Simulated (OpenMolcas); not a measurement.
# A workflow on Cl

We compute a series of 9 runs (ROHF/6-31G*, CASSCF(7,4)/6-31G*, CASPT2(7,4)/6-31G*, CASPT2[IPEA 0](7,4)/6-31G*, SC-NEVPT2(7,4)/6-31G*, PC-NEVPT2(7,4)/6-31G*, MC-PDFT[tPBE](7,4)/6-31G*, MC-PDFT[ftPBE](7,4)/6-31G*, and more) of Cl. 

Program for the calculation: OpenMolcas 26.06.

## 1. A single-point energy at ROHF/6-31G(d) (spherical functions) (run 1)

Input file geom.xyz:

```xyz
1

Cl     0.000000     0.000000     0.000000
```

Input file step1.input:

```
&GATEWAY
BASLIB
$CurrDir
COORD
geom.xyz
BASIS
6-31Gs
GROUP
NoSym
&SEWARD
&SCF
UHF
SPIN
2
PRORBITALS
1
&RASSCF
FILEORB
$Project.UnaOrb
SPIN
2
NACTEL
1 0 0
INACTIVE
8
RAS2
1
OUTORBITALS
Canonical
ORBLISTING
NoCore
```

The basis set 6-31G* is read from a file made from the Basis Set Exchange's data (not shown).

The run is started by

```console
$ export MOLCAS_MEM=1860
$ pymolcas step1.input > step1.log
```

Output (excerpt; [...] marks lines left out):

```text
--- Start Module: gateway ---
[...]
--- Stop Module: gateway /rc=_RC_ALL_IS_WELL_ ---
[...]
      Basis functions           18
[...]
--- Start Module: scf ---
[...]
       Convergence after   8 Iterations
[...]
::    Total SCF energy                               -459.4465087523
[...]
      Total spin, S                                     0.5024915710
[...]
--- Stop Module: scf /rc=_RC_ALL_IS_WELL_ ---
--- Start Module: rasscf ---
[...]
      Number of active orbitals                  1
[...]
      Spin quantum number                      0.5
[...]
      Active orbitals                            1
[...]
      Number of CSFs                             1
[...]
      Number of root(s) required                 1
[...]
      Convergence after  7 iterations
[...]
      printout of CI-coefficients larger than  0.05 for root  1
      energy=    -459.442781
      conf/sym  1     Coeff  Weight
             1  u   1.00000 1.00000
      Natural orbitals and occupation numbers for root  1
      sym 1:   1.000000
      ************************************************************************************************************************
      *                                                    Final results                                                     *
[...]
::    RASSCF root number  1 Total energy:   -459.44278076
[...]
      Total electronic charge=   17.000000
      Total            charge=   -0.000000
[...]
      Dipole Moment (debye):
      Origin of the operator (angstrom)=    0.0000    0.0000    0.0000
                   X=  6.2640E-15               Y=  3.7431E-15               Z=  2.9345E-15           Total=  7.8651E-15
      Quadrupole Moment (debye*angstrom):
[...]
--- Stop Module: rasscf /rc=_RC_ALL_IS_WELL_ ---
[...]
```

It took 1.8 s on 1 thread of Intel Xeon 6975P-C (Granite Rapids), shared host; peak memory 0.37 GiB.

## 2. The Cl atom: a single-point energy at CASSCF(7,4)/6-31G(d) (spherical functions) (run 2)

geom.xyz is that of step 1.

Input file step2.inp:

```
* Cl CASSCF
>>> EXPORT MOLCAS_PRINT=2

&GATEWAY
 BasLib
 $CurrDir
 Coord
 geom.xyz
 Basis
 6-31Gs
 Group
 NoSym

&SEWARD

&RASSCF
 FileOrb
 $CurrDir/step1.RasOrb
 Spin
 2
 Nactel
 7 0 0
 Inactive
 5
 Ras2
 4
 OrbListing
 NoCore
```

The basis set 6-31G* is read from a file made from the Basis Set Exchange's data (not shown).

The run is started by

```console
$ export MOLCAS_MEM=1860
$ pymolcas step2.inp > step2.log
```

Output (excerpt; [...] marks lines left out):

```text
--- Start Module: gateway ---
[...]
--- Stop Module: gateway /rc=_RC_ALL_IS_WELL_ ---
--- Start Module: seward ---
[...]
      Basis functions           18
--- Stop Module: seward /rc=_RC_ALL_IS_WELL_ ---
--- Start Module: rasscf ---
[...]
      Number of active orbitals                  4
[...]
      Spin quantum number                      0.5
[...]
      Active orbitals                            4
[...]
      Number of CSFs                             4
[...]
      Number of root(s) required                 1
[...]
 ###    WARNING: Problems in orbital optimization.                           ###
 ###############################################################################
  Warning: In symmetry  1, orbital p=   6 has diagonal density matrix element D(p,p) close to two. (2 - D(p,p))=  0.000000E+00
[...]
 ###    WARNING: Problems in orbital optimization.                           ###
 ###############################################################################
  Warning: In symmetry  1, orbital p=   6 has diagonal density matrix element D(p,p) close to two. (2 - D(p,p))=  0.000000E+00
[...]
 ###    WARNING: Problems in orbital optimization.                           ###
 ###############################################################################
  Warning: In symmetry  1, orbital p=   6 has diagonal density matrix element D(p,p) close to two. (2 - D(p,p))=  8.881784E-16
[...]
      Convergence after  4 iterations
[...]
      printout of CI-coefficients larger than  0.05 for root  1
      energy=    -459.442781
      conf/sym  1111     Coeff  Weight
             1  222u   1.00000 1.00000
      Natural orbitals and occupation numbers for root  1
      sym 1:   2.000000   2.000000   2.000000   1.000000
      ************************************************************************************************************************
      *                                                    Final results                                                     *
[...]
::    RASSCF root number  1 Total energy:   -459.44278076
[...]
      Total electronic charge=   17.000000
      Total            charge=   -0.000000
[...]
      Dipole Moment (debye):
      Origin of the operator (angstrom)=    0.0000    0.0000    0.0000
                   X=  2.1383E-15               Y= -3.6028E-15               Z=  8.1621E-16           Total=  4.2683E-15
      Quadrupole Moment (debye*angstrom):
[...]
--- Stop Module: rasscf /rc=_RC_ALL_IS_WELL_ ---
[...]
```

Run time: 1.2 s. Hardware: 1 thread of Intel Xeon 6975P-C (Granite Rapids), shared host; peak memory 0.37 GiB.

Runs 3 to 7 aren't shown in full; the table further down has their settings and results.

## 3. The Cl atom: a single-point energy at MC-PDFT[ftPBE](7,4)/6-31G(d) (spherical functions) (run 8)

geom.xyz is that of step 2.

Input file step8.input:

```
&GATEWAY
  BasLib = $CurrDir
  Coord = geom.xyz
  Basis = 6-31Gs
  Group = NoSym

&SEWARD

&RASSCF
  FileOrb = $CurrDir/step2.RasOrb
  Spin = 2
  Nactel = 7 0 0
  Inactive = 5
  Ras2 = 4
  OrbListing = NoCore

&MCPDFT
  KSDFT = FT:PBE
```

The basis set 6-31G* is read from a file made from the Basis Set Exchange's data (not shown).

Run the same way, it converges to -460.00536 Eh (log not shown).

## 4. The Cl atom: a single-point energy at MRCI(7,4)/6-31G(d) (spherical functions) (run 9)

geom.xyz is that of step 3.

Input file step9.inp:

```
* Cl MRCI

&GATEWAY
 BasLib = $CurrDir
 Coord = geom.xyz
 Basis = 6-31Gs
 Group = NoSym

&SEWARD

&RASSCF
 FileOrb = $CurrDir/step2.RasOrb
 Spin = 2
 Nactel = 7 0 0
 Inactive = 5
 Ras2 = 4
 OrbListing = NoCore

&MOTRA
 LumOrb
 Frozen = 5

&GUGA
 Electrons = 7
 Spin = 2
 Inactive = 0
 Active = 4
 CIAll = 1

&MRCI
 SDCI
```

The basis set 6-31G* is read from a file made from the Basis Set Exchange's data (not shown).

Run the same way, it converges to -459.56276 Eh (log not shown).

## 5. All runs side by side

```csv
run,level,active rule,inactive,energy (Eh),dipole moment (D) of the reference,wall time
1,ROHF/6-31G* (spherical functions),–,–,-459.442781,0.00,1.8 s
2,"CASSCF(7,4)/6-31G* (spherical functions)",full valence,5,-459.442781,0.00,1.2 s
3,"CASPT2(7,4)/6-31G* (spherical functions)",full valence,5,-459.550467,0.00,1.3 s
4,"CASPT2[IPEA 0](7,4)/6-31G* (spherical functions)",full valence,5,-459.553541,0.00,1.2 s
5,"SC-NEVPT2(7,4)/6-31G* (spherical functions)",full valence,5,-459.537353,0.00,1.1 s
6,"PC-NEVPT2(7,4)/6-31G* (spherical functions)",full valence,5,-459.537854,0.00,1.1 s
7,"MC-PDFT[tPBE](7,4)/6-31G* (spherical functions)",full valence,5,-459.915802,0.00,1.3 s
8,"MC-PDFT[ftPBE](7,4)/6-31G* (spherical functions)",full valence,5,-460.005365,0.00,1.3 s
9,"MRCI(7,4)/6-31G* (spherical functions)",full valence,5,-459.562765,0.00,1.3 s
```

## 6. Summary of results

```
                                      quantity          value
                  Cl atom, run 9: total energy  -459.56276 Eh
Cl atom, run 9: dipole moment (CASSCF density)         0.00 D
```

Below the ROHF energy at the same shape and in the same basis (6-31G*): CASSCF(7,4) +0.0 mEh; CASPT2(7,4) -107.7 mEh; CASPT2[IPEA 0](7,4) -110.8 mEh; SC-NEVPT2(7,4) -94.6 mEh; PC-NEVPT2(7,4) -95.1 mEh; MRCI(7,4) -120.0 mEh. Active-space methods hold only the correlation inside their space unless a perturbation or CI step follows. All runs together took 12 s, the longest 1.8 s.
